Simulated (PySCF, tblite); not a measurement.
# C₃H₇F₃S₂Si₂: geometry, infrared bands and NMR shifts

Wanted: the infrared bands and NMR shifts of C₃H₇F₃S₂Si₂ (`FC(F)(F)S/C=C/[SiH2]S[SiH3]`), by calculation.

The runs use tblite 0.8.0 and PySCF 2.14.0, with density-fitted response routines of our own; the level of theory stands in each step. All values are computed, except where a source is named. Atoms count from 0, in the outputs and in this text.

### 1 Starting geometry

17 atoms, charge 0, multiplicity 1; geometry from: force field or distance geometry start.

Bonds of the start (Å): F0–C1 1.38, C1–F2 1.38, C1–F3 1.39, C1–S4 1.82, S4–C5 1.79, C5–C6 1.35, C6–Si7 1.84, Si7–S8 2.14, S8–Si9 2.14, C5–H10 1.09, C6–H11 1.10, Si7–H12 1.46, Si7–H13 1.46, Si9–H14 1.46, Si9–H15 1.47, Si9–H16 1.48.

### 2 Geometry optimisation with GFN2-xTB

What the job is given:

```
{"job": {"kind": "relax", "xc": "GFN2-xTB", "basis": "xTB"}, "charge": 0, "multiplicity": 1}
F     -3.644000    -0.842800    -0.920000
C     -3.802600    -0.286800     0.328400
F     -4.856800    -0.902000     0.968700
F     -4.030400     1.065000     0.125500
S     -2.333600    -0.443400     1.383800
C     -0.951600     0.504200     0.766800
C     -0.376600     0.060300    -0.369500
Si     1.069700     0.912600    -1.133800
S      2.652800     1.243500     0.264700
Si     3.681600    -0.621500     0.486000
H     -0.585900     1.387100     1.281700
H     -0.775800    -0.844300    -0.857100
H      1.575500     0.017800    -2.174500
H      0.704400     2.174300    -1.763900
H      2.870800    -1.441200     1.386200
H      5.014300    -0.450000     1.075500
H      3.781300    -1.222000    -0.858300
```

The run is started by

```bash
OMP_NUM_THREADS=1 python probes_run.py task.json out
```

One launch serves the whole session: the jobs run in the order shown.

Standard output:

```text
step      E/eV     max force
  0    -928.94065    2.254
  1    -929.15081    1.440
  2    -929.25627    1.136
  3    -929.29991    0.720
  4    -929.34028    0.435
  5    -929.35050    0.451
  6    -929.38057    0.408
  7    -929.39327    0.301
  8    -929.40539    0.202
  9    -929.41145    0.208
 10    -929.41667    0.218
 11    -929.42182    0.266
 12    -929.42743    0.217
 13    -929.43197    0.164
 14    -929.43540    0.146
 15    -929.43854    0.161
 16    -929.44215    0.181
 17    -929.44576    0.200
 18    -929.44849    0.141
 19    -929.45045    0.112
 20    -929.45248    0.169
 21    -929.45524    0.186
 22    -929.45861    0.186
 23    -929.46184    0.145
 24    -929.46464    0.117
 25    -929.46742    0.188
 26    -929.47033    0.190
 27    -929.47284    0.135
 28    -929.47444    0.104
 29    -929.47547    0.083
 30    -929.47649    0.096
 31    -929.47774    0.105
 32    -929.47906    0.103
 33    -929.48017    0.073
 34    -929.48103    0.069
 35    -929.48181    0.067
 36    -929.48263    0.085
 37    -929.48338    0.067
 38    -929.48401    0.081
 39    -929.48466    0.086
 40    -929.48562    0.103
 41    -929.48702    0.136
 42    -929.48857    0.109
 43    -929.48971    0.065
 44    -929.49050    0.065
 45    -929.49135    0.093
 46    -929.49278    0.138
 47    -929.49506    0.152
 48    -929.49777    0.131
 49    -929.50006    0.142
 50    -929.50196    0.122
 51    -929.50370    0.103
 52    -929.50552    0.111
 53    -929.50721    0.135
 54    -929.50863    0.117
 55    -929.50993    0.083
 56    -929.51125    0.075
 57    -929.51255    0.083
 58    -929.51472    0.095
 59    -929.51735    0.152
 60    -929.51969    0.149
 61    -929.52335    0.229
 62    -929.52674    0.146
 63    -929.53124    0.128
 64    -929.53305    0.133
 65    -929.53706    0.143
 66    -929.53926    0.132
 67    -929.54091    0.192
 68    -929.54275    0.104
 69    -929.54453    0.104
 70    -929.54847    0.092
 71    -929.54976    0.084
 72    -929.55149    0.088
 73    -929.55303    0.097
 74    -929.55543    0.102
 75    -929.55821    0.122
 76    -929.56094    0.111
 77    -929.56261    0.092
 78    -929.56358    0.084
 79    -929.56435    0.066
 80    -929.56578    0.061
 81    -929.56720    0.076
 82    -929.56910    0.096
 83    -929.57068    0.106
 84    -929.57212    0.102
 85    -929.57340    0.087
 86    -929.57483    0.071
 87    -929.57655    0.101
 88    -929.57835    0.090
 89    -929.57992    0.072
 90    -929.58127    0.075
 91    -929.58242    0.063
 92    -929.58336    0.084
 93    -929.58407    0.049
 94    -929.58456    0.056
 95    -929.58503    0.069
 96    -929.58557    0.083
 97    -929.58614    0.064
 98    -929.58669    0.051
 99    -929.58706    0.035
100    -929.58734    0.048
101    -929.58766    0.077
102    -929.58820    0.079
103    -929.58917    0.089
104    -929.59072    0.132
105    -929.59267    0.149
106    -929.59450    0.119
107    -929.59595    0.083
108    -929.59699    0.071
109    -929.59765    0.061
110    -929.59822    0.082
111    -929.59896    0.070
112    -929.60001    0.073
113    -929.60118    0.072
114    -929.60204    0.059
115    -929.60244    0.042
116    -929.60266    0.031
117    -929.60288    0.030
118    -929.60315    0.042
119    -929.60339    0.046
120    -929.60363    0.035
121    -929.60379    0.028
122    -929.60391    0.022
123    -929.60400    0.020
124    -929.60408    0.022
125    -929.60416    0.022
126    -929.60422    0.017
127    -929.60427    0.013
128    -929.60431    0.010
129    -929.60435    0.014
130    -929.60438    0.012
131    -929.60441    0.011
132    -929.60444    0.012
133    -929.60447    0.013
134    -929.60451    0.015
135    -929.60458    0.020
136    -929.60470    0.028
137    -929.60489    0.034
138    -929.60510    0.030
139    -929.60532    0.032
140    -929.60556    0.046
141    -929.60587    0.052
142    -929.60623    0.046
143    -929.60653    0.039
144    -929.60669    0.021
145    -929.60676    0.018
146    -929.60684    0.020
147    -929.60693    0.029
148    -929.60704    0.029
149    -929.60713    0.026
150    -929.60721    0.025
151    -929.60729    0.024
152    -929.60737    0.021
153    -929.60749    0.025
154    -929.60764    0.027
155    -929.60781    0.027
156    -929.60798    0.029
157    -929.60816    0.033
158    -929.60834    0.033
159    -929.60856    0.034
160    -929.60881    0.032
161    -929.60906    0.038
162    -929.60926    0.037
163    -929.60941    0.032
164    -929.60955    0.029
165    -929.60976    0.027
166    -929.60999    0.029
167    -929.61020    0.038
168    -929.61035    0.045
169    -929.61048    0.035
170    -929.61056    0.020
171    -929.61061    0.018
172    -929.61064    0.013
173    -929.61067    0.017
174    -929.61070    0.016
175    -929.61073    0.013
176    -929.61075    0.010
```

Relaxation path: (not every step is listed)

| step | energy from step 0 (eV) | largest force (eV/Å) |
| --- | --- | --- |
| 0 | 0.0000 | 2.2536 |
| 1 | -0.2102 | 1.4400 |
| 2 | -0.3156 | 1.1360 |
| 3 | -0.3593 | 0.7197 |
| 4 | -0.3996 | 0.4347 |
| 5 | -0.4099 | 0.4511 |
| 6 | -0.4399 | 0.4079 |
| 7 | -0.4526 | 0.3014 |
| 8 | -0.4647 | 0.2021 |
| 24 | -0.5240 | 0.1167 |
| 40 | -0.5450 | 0.1025 |
| 56 | -0.5706 | 0.0746 |
| 72 | -0.6108 | 0.0876 |
| 88 | -0.6377 | 0.0900 |
| 104 | -0.6501 | 0.1320 |
| 120 | -0.6630 | 0.0347 |
| 136 | -0.6640 | 0.0277 |
| 152 | -0.6667 | 0.0213 |
| 168 | -0.6697 | 0.0452 |
| 171 | -0.6700 | 0.0175 |
| 172 | -0.6700 | 0.0130 |
| 173 | -0.6700 | 0.0173 |
| 174 | -0.6700 | 0.0161 |
| 175 | -0.6701 | 0.0135 |
| 176 | -0.6701 | 0.0102 |

Close pairs (by a distance rule), those that changed most:

| bond | before (Å) | after (Å) | change (Å) |
| --- | --- | --- | --- |
| C1–F3 | 1.386 | 1.334 | -0.052 |
| C1–F2 | 1.378 | 1.328 | -0.050 |
| C6–Si7 | 1.845 | 1.885 | +0.040 |
| F0–C1 | 1.376 | 1.336 | -0.040 |
| C5–C6 | 1.349 | 1.323 | -0.026 |
| C6–H11 | 1.102 | 1.079 | -0.024 |
| S4–C5 | 1.786 | 1.764 | -0.022 |
| Si9–H16 | 1.476 | 1.457 | -0.018 |

The final coordinates are the input of the step that follows.

### 3 Vibrational analysis with GFN2-xTB

What the job is given:

```
{"job": {"kind": "ir", "xc": "GFN2-xTB", "basis": "xTB"}, "charge": 0, "multiplicity": 1}
F     -2.951525    -1.491481    -0.315326
C     -3.319933    -0.481883     0.478117
F     -4.441945    -0.845528     1.088427
F     -3.608703     0.551619    -0.314483
S     -2.055650    -0.072946     1.732841
C     -0.685071     0.436275     0.746262
C     -0.544273     0.438583    -0.568889
Si     1.023310     1.054086    -1.414645
S      2.563002     1.306209     0.061657
Si     3.150854    -0.695976     0.586263
H      0.098811     0.772313     1.409659
H     -1.339203     0.102071    -1.216175
H      1.446927     0.067848    -2.404386
H      0.847117     2.389888    -1.961819
H      1.959953    -1.431836     0.996557
H      4.087932    -0.480083     1.672865
H      3.761400    -1.308207    -0.586836
```

Standard output:

```text
mode    cm-1     km/mol
  1      16.0      1.20
  2      37.7      1.28
  3      49.2      0.52
  4      66.5      2.78
  5      80.9      3.21
  6      91.3      0.56
  7     121.6      0.61
  8     136.6      0.65
  9     167.7      0.06
 10     227.7      0.95
 11     273.6     12.56
 12     291.5      0.50
 13     375.1      6.85
 14     433.9     11.22
 15     454.9     11.21
 16     478.2     19.93
 17     479.1      8.75
 18     497.7     47.45
 19     502.8    134.42
 20     533.8     48.09
 21     558.7     70.62
 22     587.8     13.39
 23     671.1    244.05
 24     678.9     17.21
 25     684.4    118.69
 26     738.7    108.49
 27     747.8    286.32
 28     752.0    224.39
 29     766.9    218.67
 30     783.8    246.48
 31     818.3    209.25
 32     983.6      6.77
 33    1009.8    241.74
 34    1055.6    313.80
 35    1090.8    268.42
 36    1192.8      7.72
 37    1274.0     18.24
 38    1616.2    219.41
 39    2279.6    163.14
 40    2295.6    268.49
 41    2314.1    218.22
 42    2340.1    200.35
 43    2375.5    180.66
 44    3064.0      1.10
 45    3089.4     11.20
```

The strongest bands and the atoms that carry them (share of the mass-weighted mode):

| cm⁻¹ | km/mol | atoms |
| --- | --- | --- |
| 671 | 244.1 | H12 21 %, H13 20 %, C1 11 %, F3 10 % |
| 748 | 286.3 | C5 32 %, H15 26 %, H16 16 % |
| 752 | 224.4 | H15 27 %, H13 16 %, H12 16 %, H14 15 % |
| 784 | 246.5 | H14 42 %, H16 38 % |
| 1010 | 241.7 | C1 64 %, F0 17 %, F3 13 % |
| 1056 | 313.8 | C1 71 %, F3 15 %, F0 12 % |
| 1091 | 268.4 | C1 70 %, F2 25 % |
| 2296 | 268.5 | H14 87 % |

### 4 Chemical shifts: PBE0/pcSseg-1

The job, as its differences from that of step 3:

```diff
@@ -1,2 +1,2 @@
-{"job": {"kind": "ir", "xc": "GFN2-xTB", "basis": "xTB"}, "charge": 0, "multiplicity": 1}
+{"job": {"kind": "nmr", "xc": "PBE0", "basis": "pcSseg-1"}, "charge": 0, "multiplicity": 1}
 F     -2.951525    -1.491481    -0.315326
```

With the program's defaults for keys left out, this is: GIAO PBE0/pcSseg-1 NMR shielding, non-relativistic, gas phase.

Standard output:

```text
coarse grid: 17352 points
cycle   1  E = -1792.1622795094  dE =  1.304e+00  |g| = 9.544e-01  |ddm| = 3.912e+00
cycle   2  E = -1791.9676897198  dE =  1.946e-01  |g| = 1.475e+00  |ddm| = 1.407e+00
cycle   3  E = -1792.3334866679  dE = -3.658e-01  |g| = 6.712e-02  |ddm| = 8.290e-01
cycle   4  E = -1792.3341871783  dE = -7.005e-04  |g| = 4.362e-02  |ddm| = 1.334e-01
cycle   5  E = -1792.3346431990  dE = -4.560e-04  |g| = 1.126e-02  |ddm| = 6.071e-02
cycle   6  E = -1792.3346703916  dE = -2.719e-05  |g| = 4.892e-03  |ddm| = 1.511e-02
cycle   7  E = -1792.3346763184  dE = -5.927e-06  |g| = 7.715e-04  |ddm| = 4.489e-03
final grid: 153384 points
cycle   8  E = -1792.4162491367  dE = -4.574e-05  |g| = 7.838e-03  |ddm| = 2.971e-02
cycle   9  E = -1792.4162367062  dE =  1.243e-05  |g| = 1.051e-02  |ddm| = 1.728e-02
cycle  10  E = -1792.4162631105  dE = -2.640e-05  |g| = 9.875e-04  |ddm| = 1.124e-02
cycle  11  E = -1792.4162633153  dE = -2.047e-07  |g| = 4.570e-04  |ddm| = 1.386e-03
cycle  12  E = -1792.4162633641  dE = -4.888e-08  |g| = 1.113e-04  |ddm| = 4.205e-04
cycle  13  E = -1792.4162633668  dE = -2.653e-09  |g| = 3.469e-05  |ddm| = 1.292e-04
cycle  14  E = -1792.4162633671  dE = -2.597e-10  |g| = 7.761e-06  |ddm| = 4.003e-05
converged SCF energy = -1792.4162633671

GIAO shielding tensors (ppm)
atom      isotropic    diamagn.    paramagn.     s11        s22        s33       span
  0 F      219.531     478.505    -258.975    141.711    199.697    317.185    175.474
  1 C       45.751     248.632    -202.881     35.468     47.818     53.968     18.501
  2 F      230.272     465.102    -234.830    162.611    203.581    324.625    162.014
  3 F      223.247     475.818    -252.571    144.080    206.053    319.608    175.528
  4 S      304.543    1054.748    -750.204     86.627    305.738    521.265    434.638
  5 C       42.741     260.205    -217.464    -67.007     54.490    140.741    207.748
  6 C       64.405     262.757    -198.352    -33.864     52.358    174.721    208.585
  7 Si     383.382     880.752    -497.370    327.678    396.085    426.384     98.706
  8 S      845.571    1060.599    -215.028    816.659    846.901    873.151     56.492
  9 Si     406.320     879.906    -473.586    371.405    394.856    452.700     81.295
 10 H       25.092      33.736      -8.644     20.733     23.175     31.367     10.634
 11 H       25.552      34.982      -9.431     22.332     23.046     31.277      8.945
 12 H       26.656      29.967      -3.311     22.472     25.281     32.214      9.743
 13 H       26.520      28.722      -2.202     22.085     24.852     32.623     10.538
 14 H       27.129      30.819      -3.690     21.985     27.700     31.702      9.717
 15 H       27.073      28.679      -1.606     23.160     24.544     33.515     10.354
 16 H       27.049      28.881      -1.831     23.046     24.716     33.386     10.341
```

It took 45 s on 1 thread of Intel Xeon 6975P-C, shared host; peak memory 1.1 GiB.

The references, computed at this level on geometries of the same kind, shield at (ppm): ¹H TMS 31.72, ¹³C TMS 186.9, ²⁹Si TMS 349.2, ¹⁹F CFCl3 170.9, ³³S CS2 504. Their shielding less the atom's gives the shift. The references are single molecules in the gas phase. Atoms listed in one row are averaged.

| atoms | environment | σ (ppm) | δ (ppm) | δ scaled to CDCl3 |
| --- | --- | --- | --- | --- |
| C5 | alkene CH | 42.7 | 144.2 | 134.4 |
| C1 | CF3 carbon | 45.8 | 141.2 | 131.5 |
| C6 | alkene CH | 64.4 | 122.5 | 117.7 |
| H10 | hydrogen on an alkene CH | 25.09 | 6.63 | 6.35 |
| H11 | hydrogen on an alkene CH | 25.55 | 6.17 | 5.92 |
| H12, H13 | hydrogen on a silicon bonded to C, S | 26.59 | 5.13 | – |
| H14, H15, H16 | hydrogen on a silicon bonded to S | 27.08 | 4.63 | – |
| F0, F2, F3 | fluorine of an SCF3 group | 224.3 | -53.4 | – |
| S4 | sulfide sulfur | 305 | 199 | – |
| S8 | sulfur bonded to 2 Si | 846 | -342 | – |
| Si7 | silicon bonded to C, S, 2 H | 383.4 | -34.2 | – |
| Si9 | silicon bonded to S, 3 H | 406.3 | -57.2 | – |

The scaled column applies a straight-line fit of computed shieldings to shifts measured in CDCl3, with any fitted terms for Cl, Br or S neighbours, and one for carbons that bear F (root-mean-square error 0.16 ppm for H, 1.9 ppm for C).

Charges from the same density, by scheme (e):

| atoms | Mulliken | IAO | Hirshfeld | ESP fit |
| --- | --- | --- | --- | --- |
| F0, F2, F3 | -0.24 | -0.26 | -0.08 | -0.11 |
| C1 | 0.65 | 0.70 | 0.25 | 0.35 |
| S4 | 0.15 | 0.18 | 0.03 | -0.07 |
| C5 | -0.29 | -0.23 | -0.06 | -0.19 |
| C6 | -0.39 | -0.46 | -0.17 | -0.33 |
| Si7 | 0.65 | 0.71 | 0.33 | 0.40 |
| S8 | -0.56 | -0.44 | -0.17 | -0.40 |
| Si9 | 0.46 | 0.55 | 0.30 | 0.37 |

Mayer bond orders: F0–C1 0.99, C1–F2 1.02, C1–F3 1.00, C1–S4 1.00, S4–C5 1.04, C5–C6 1.86, C6–Si7 0.87, Si7–S8 0.97, S8–Si9 0.92.

### 5 What came out

| quantity | value |
| --- | --- |
| strongest single infrared mode (GFN2-xTB) | 1056 cm⁻¹, 314 km/mol |
| zero-point energy (GFN2-xTB) | 55.9 kcal/mol |
| ¹³C shifts against TMS (PBE0/pcSseg-1) | 144.2, 141.2, 122.5 ppm |
| ¹H shifts against TMS (PBE0/pcSseg-1) | 6.63, 6.17, 5.13, 4.63 ppm |
| ¹⁹F shifts against CFCl3 (PBE0/pcSseg-1) | -53.4 ppm |
| ³³S shifts against CS2 (PBE0/pcSseg-1) | 199, -342 ppm |
| ²⁹Si shifts against TMS (PBE0/pcSseg-1) | -34.2, -57.2 ppm |

The optimisation took 176 steps and gained 0.670 eV; among the bonded pairs, C1–F3 (with another pair as far) changed most, from 1.386 to 1.334 Å. All 45 modes are real, so the xTB geometry is a minimum. The strongest single mode, at 1056 cm⁻¹, moves mainly C1. Unscaled tight-binding wavenumbers are off by several per cent, some by more. Its intensities can rank the bands wrongly. At PBE0/pcSseg-1: The widest tensor belongs to S4: span 435 ppm, with a paramagnetic part of -750 ppm.
